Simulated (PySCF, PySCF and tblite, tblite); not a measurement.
# C₅H₈N₂O₂: a path driven as a shift of bonds, and NMR exchange, part 2 of 2

PySCF and tblite. Atoms count from 0. The steps go on from the part before.

### Step 11. Shieldings, saddle of leg 1: PBE0/pcSseg-1

The job: settings as JSON, then the geometry in Å.

```
{"job": {"kind": "nmr", "xc": "PBE0", "basis": "pcSseg-1", "pop": false}, "charge": 0, "multiplicity": 1}
C      2.490666    -0.700532     0.245919
O      1.081673    -0.858952     0.113957
C      0.357405     0.254604    -0.088658
N      0.893887     1.481316    -0.199949
N     -0.234663     2.395365    -0.368471
C     -1.342828     1.628729    -0.334138
C     -1.039005     0.270365    -0.234135
C     -1.917946    -0.948557    -0.261490
O     -1.624934    -1.856051     0.777914
H      2.915549    -0.224152    -0.651414
H      2.904681    -1.708323     0.374344
H      2.736187    -0.079515     1.122643
H      0.587271     2.380411     0.582716
H     -2.325986     2.096367    -0.405995
H     -2.971354    -0.650110    -0.147215
H     -1.833518    -1.432761    -1.257353
H     -0.677084    -2.048204     0.731326
```

Standard output:

```text
coarse grid: 14688 points
cycle   1  E = -454.4409328222  dE =  1.590e+00  |g| = 7.581e-01  |ddm| = 3.880e+00
cycle   2  E = -454.3567748521  dE =  8.416e-02  |g| = 1.032e+00  |ddm| = 1.548e+00
cycle   3  E = -454.5444528919  dE = -1.877e-01  |g| = 1.174e-01  |ddm| = 9.926e-01
cycle   4  E = -454.5464064353  dE = -1.954e-03  |g| = 6.490e-02  |ddm| = 1.379e-01
cycle   5  E = -454.5472064790  dE = -8.000e-04  |g| = 1.750e-02  |ddm| = 5.563e-02
cycle   6  E = -454.5472643806  dE = -5.790e-05  |g| = 6.298e-03  |ddm| = 2.120e-02
cycle   7  E = -454.5472735876  dE = -9.207e-06  |g| = 1.839e-03  |ddm| = 7.653e-03
final grid: 143416 points
cycle   8  E = -454.6190359298  dE = -3.106e-05  |g| = 1.354e-02  |ddm| = 3.853e-02
cycle   9  E = -454.6189929791  dE =  4.295e-05  |g| = 2.060e-02  |ddm| = 2.370e-02
cycle  10  E = -454.6190697206  dE = -7.674e-05  |g| = 1.579e-03  |ddm| = 1.488e-02
cycle  11  E = -454.6190702683  dE = -5.476e-07  |g| = 3.393e-04  |ddm| = 1.554e-03
cycle  12  E = -454.6190702836  dE = -1.532e-08  |g| = 2.004e-04  |ddm| = 4.551e-04
cycle  13  E = -454.6190702921  dE = -8.499e-09  |g| = 5.768e-05  |ddm| = 2.001e-04
cycle  14  E = -454.6190702928  dE = -6.797e-10  |g| = 1.713e-05  |ddm| = 5.865e-05
converged SCF energy = -454.6190702928

GIAO shielding tensors (ppm)
atom      isotropic    diamagn.    paramagn.     s11        s22        s33       span
  0 C      126.882     243.761    -116.879     98.906    103.563    178.176     79.270
  1 O      232.684     400.504    -167.820    122.844    274.042    301.165    178.321
  2 C        6.954     253.093    -246.140    -63.149      8.204     75.806    138.955
  3 N       -3.547     326.408    -329.955   -143.203    -36.829    169.393    312.596
  4 N      -11.449     324.260    -335.709   -174.683    -25.791    166.127    340.810
  5 C       27.973     247.711    -219.738    -58.365     22.006    120.279    178.645
  6 C       54.924     265.369    -210.446     -3.196     26.925    141.041    144.237
  7 C      125.104     236.951    -111.847    100.151    111.459    163.701     63.550
  8 O      310.761     390.437     -79.676    285.228    297.756    349.299     64.071
  9 H       26.968      28.513      -1.545     23.642     24.596     32.667      9.025
 10 H       27.258      27.897      -0.639     22.968     25.789     33.017     10.049
 11 H       27.369      28.951      -1.582     23.851     24.945     33.312      9.461
 12 H       18.651      26.935      -8.284      5.469     23.821     26.661     21.193
 13 H       23.389      30.057      -6.668     21.043     23.707     25.417      4.374
 14 H       26.826      27.298      -0.472     21.737     26.786     31.956     10.218
 15 H       26.418      27.572      -1.154     22.603     25.709     30.944      8.341
 16 H       29.487      33.536      -4.049     17.400     28.714     42.348     24.949
```

It took 31 s on 1 thread of Arm Neoverse V1, shared host; peak memory 0.85 GiB.

In short: HOMO -7.07 eV, LUMO 0.02 eV; dipole 1.52 D.

### Step 12. Shieldings, end: PBE0/pcSseg-1

The job: settings as JSON, then the geometry in Å.

```
{"job": {"kind": "nmr", "xc": "PBE0", "basis": "pcSseg-1", "pop": false}, "charge": 0, "multiplicity": 1}
C      2.460210    -0.568667     0.376570
O      1.087380    -0.804125     0.129794
C      0.273198     0.265632     0.016830
N      0.664689     1.570259     0.039372
N     -0.381653     2.420585    -0.083002
C     -1.442822     1.627283    -0.179165
C     -1.106754     0.248481    -0.124813
C     -1.962339    -0.983300    -0.198913
O     -1.686344    -1.921272     0.824562
H      2.928194    -0.011638    -0.455481
H      2.942834    -1.550262     0.460181
H      2.610089    -0.012166     1.319562
H      1.597097     1.947197     0.144839
H     -2.437042     2.062606    -0.285889
H     -3.021420    -0.697927    -0.096824
H     -1.859046    -1.452256    -1.200888
H     -0.736806    -2.103053     0.794061
```

Standard output:

```text
coarse grid: 14688 points
cycle   1  E = -454.4972496024  dE =  1.640e+00  |g| = 7.869e-01  |ddm| = 3.882e+00
cycle   2  E = -454.3810947856  dE =  1.162e-01  |g| = 1.123e+00  |ddm| = 1.727e+00
cycle   3  E = -454.6143086387  dE = -2.332e-01  |g| = 1.098e-01  |ddm| = 1.050e+00
cycle   4  E = -454.6161322197  dE = -1.824e-03  |g| = 5.989e-02  |ddm| = 1.239e-01
cycle   5  E = -454.6168396416  dE = -7.074e-04  |g| = 1.348e-02  |ddm| = 5.985e-02
cycle   6  E = -454.6168753455  dE = -3.570e-05  |g| = 4.802e-03  |ddm| = 1.749e-02
cycle   7  E = -454.6168804448  dE = -5.099e-06  |g| = 1.179e-03  |ddm| = 5.151e-03
final grid: 143416 points
cycle   8  E = -454.6876865036  dE = -3.711e-05  |g| = 1.398e-02  |ddm| = 4.098e-02
cycle   9  E = -454.6876390389  dE =  4.746e-05  |g| = 2.143e-02  |ddm| = 2.437e-02
cycle  10  E = -454.6877222345  dE = -8.320e-05  |g| = 2.078e-03  |ddm| = 1.571e-02
cycle  11  E = -454.6877232090  dE = -9.745e-07  |g| = 5.455e-04  |ddm| = 2.337e-03
cycle  12  E = -454.6877232643  dE = -5.525e-08  |g| = 1.825e-04  |ddm| = 6.728e-04
cycle  13  E = -454.6877232712  dE = -6.906e-09  |g| = 5.279e-05  |ddm| = 1.838e-04
cycle  14  E = -454.6877232717  dE = -5.462e-10  |g| = 1.888e-05  |ddm| = 5.494e-05
converged SCF energy = -454.6877232717

GIAO shielding tensors (ppm)
atom      isotropic    diamagn.    paramagn.     s11        s22        s33       span
  0 C      128.981     245.285    -116.303    100.006    104.621    182.316     82.310
  1 O      254.080     399.916    -145.836    157.111    291.085    314.044    156.933
  2 C       26.526     253.863    -227.337    -29.477     24.466     84.589    114.067
  3 N       67.647     331.083    -263.436    -24.830     93.994    133.777    158.608
  4 N      -46.870     323.388    -370.258   -265.857    -52.469    177.715    443.572
  5 C       40.237     245.819    -205.582    -46.890     44.139    123.461    170.351
  6 C       76.339     264.910    -188.571     37.098     43.622    148.297    111.199
  7 C      124.666     236.893    -112.227     98.638    111.038    164.322     65.685
  8 O      302.303     390.402     -88.098    273.555    293.399    339.955     66.400
  9 H       27.557      29.644      -2.086     24.099     25.157     33.417      9.319
 10 H       27.097      28.061      -0.963     22.759     25.425     33.108     10.349
 11 H       27.622      29.629      -2.007     24.409     25.066     33.393      8.984
 12 H       22.789      34.753     -11.964     16.695     25.048     26.624      9.928
 13 H       23.981      29.324      -5.343     21.520     24.225     26.198      4.679
 14 H       27.004      27.332      -0.328     22.047     26.998     31.968      9.920
 15 H       26.390      27.837      -1.447     22.397     25.960     30.811      8.415
 16 H       30.043      33.732      -3.689     18.518     29.826     41.787     23.269
```

Wall time 34 s (1 thread of Arm Neoverse V1, shared host); peak memory 0.85 GiB.

Key values: HOMO -6.43 eV, LUMO 0.72 eV; dipole 4.35 D.

### Step 13. Barriers, rates and exchange

The job: settings as JSON, then the geometry in Å.

```
{"job": {"smiles": "COc1n[nH]cc1CO", "charge": 0, "mult": 1, "motion": "shift", "what": "1,2-shift in an azole", "atoms": [12, 4, 3], "drives": [{"terms": [["d", [12, 4], 1], ["d", [12, 3], -1]], "neg": true, "n": 14}], "study": "path", "level": {"kind": "nmr", "xc": "PBE0", "basis": "pcSseg-1"}, "fields": [80, 300, 600], "first": 0, "seed": 639, "refine": {"xc": "B3LYP", "basis": "def2-SVP"}, "kind": "path"}, "charge": 0, "multiplicity": 1}
C      2.505422    -0.785081     0.342684
O      1.112969    -0.958572     0.172462
C      0.406851     0.183865     0.070887
N      0.935748     1.391905     0.123213
N     -0.097370     2.235305    -0.006580
C     -1.272519     1.586168    -0.133112
C     -1.000887     0.238915    -0.095627
C     -1.916147    -0.939149    -0.193932
O     -1.643678    -1.917948     0.779729
H      2.930813    -0.243143    -0.504954
H      2.930015    -1.784944     0.405588
H      2.713756    -0.223558     1.256330
H      0.071917     3.226893     0.008373
H     -2.200796     2.107976    -0.244269
H     -2.951133    -0.625540    -0.036724
H     -1.836069    -1.378864    -1.203403
H     -0.695891    -2.102198     0.750182
```

Standard output:

```text
stationary points (kcal/mol above the start)
  n  kind          group   xTB      DFT    lowest mode
  0  minimum      C1       0.00     0.00      66.9
  1  saddle       C1      45.72    50.55   -1572.9
  2  minimum      C1       4.28     7.39      56.0

GFN2-xTB energies: T/K, barrier G, reaction G (kcal/mol), k forward, k back (1/s)
 150.00    41.80     4.26   3.88e-49   6.34e-43
 200.00    41.81     4.28   8.63e-34   4.12e-29
 250.00    41.82     4.30   1.45e-24   8.35e-21
 298.15    41.83     4.32   1.36e-18      2e-15
 350.00    41.85     4.34   5.42e-14    2.8e-11
 400.00    41.87     4.37   1.11e-10   2.71e-08
 500.00    41.92     4.42   4.98e-06   0.000425

B3LYP-D3(BJ)/def2-SVP energies: T/K, barrier G, reaction G (kcal/mol), k forward, k back (1/s)
 150.00    47.83     7.20   6.32e-58   1.92e-47
 200.00    47.84     7.21   2.21e-40   1.68e-32
 250.00    47.85     7.23   7.76e-30   1.63e-23
 298.15    47.86     7.25   5.15e-23   1.07e-17
 350.00    47.88     7.27   9.29e-18   3.24e-13
 400.00    47.90     7.30   5.65e-14   5.49e-10
 500.00    47.95     7.35   1.15e-08   1.88e-05

PBE0/pcSseg-1 + D3(BJ) energies: T/K, barrier G, reaction G (kcal/mol), k forward, k back (1/s)
 150.00    46.63     7.38   3.58e-56   1.99e-45
 200.00    46.64     7.39   4.57e-39   5.47e-31
 250.00    46.64     7.41   8.74e-29   2.63e-22
 298.15    46.66     7.43   3.93e-22    1.1e-16
 350.00    46.67     7.45   5.24e-17   2.37e-12
 400.00    46.69     7.48   2.57e-13   3.13e-09
 500.00    46.74     7.53   3.86e-08   7.55e-05
```

Barriers by level (kcal/mol; entropies in cal/(mol K)). Zero-point and thermal terms come from xTB in every row. ΔG‡ leaves symmetry out; the rate counts one path; effective ΔG‡, where given, is the barrier that would give that rate by Eyring's equation alone:

```csv
level,ΔE‡,with zero-point,ΔH‡,ΔS‡,ΔG‡ (298 K),ΔE of reaction,k at 298 K (1/s),effective ΔG‡
GFN2-xTB,45.72,41.80,41.74,-0.3,41.83,4.28,1.4e-18,41.83
B3LYP-D3(BJ)/def2-SVP,51.75,47.84,47.77,-0.3,47.86,7.21,5.1e-23,47.86
PBE0/pcSseg-1 + D3(BJ),50.55,46.63,46.57,-0.3,46.66,7.39,3.9e-22,46.66
```

Sites that the driver pairs across this motion, and where their lines would merge (no couplings; faster rotations or exchange between molecules can average them sooner):

```csv
nucleus,sites: shielding (ppm),proton frequency (MHz),spread (Hz),coalescence (K),lines at 298 K
¹⁵N,N4: 70.9; N4 (end): -46.9,600,7165,not given,–
¹⁵N,N3: -29.9; N3 (end): 67.6,600,5933,not given,–
¹³C,C5: 54.8; C5 (end): 40.2,600,2202,not given,–
¹³C,C2: 16.5; C2 (end): 26.5,600,1519,not given,–
¹³C,C6: 71.7; C6 (end): 76.3,600,696,not given,–
¹H,H16: 29.54; H16 (end): 30.04,600,301,not given,–
¹H,H12: 23.26; H12 (end): 22.79,600,283,not given,–
¹⁷O,O8: 304.3; O8 (end): 302.3,600,163,not given,–
```

A dash: the driver gave no coalescence for this row (it judged the minor form too scarce).

Rows that set an atom against itself at the end compare its shielding in the two forms.

Lines of quadrupolar nuclei are broad, so their coalescence could hardly be seen.

### Step 14. What came out

What follows sums up all 2 parts.

| quantity | value |
| --- | --- |
| barrier (PBE0/pcSseg-1 + D3(BJ)) | ΔE‡ 50.5, ΔG‡(298 K) 46.7 kcal/mol |
| barrier (GFN2-xTB) | ΔE‡ 45.7 kcal/mol |
| rate at 298 K | 3.9e-22 s⁻¹ |
| end of the path | 7.4 kcal/mol from the start |

**Reading.** The barrier is 50.5 kcal/mol at the DFT level (xTB: 45.7); with thermal terms and the count of paths the DFT value gives a rate of 3.9e-22 s⁻¹ at 298 K. An error of 1.4 kcal/mol changes that rate tenfold. The moving atom is hydrogen and the barrier is narrow, so tunnelling, which is left out, should speed the exchange.
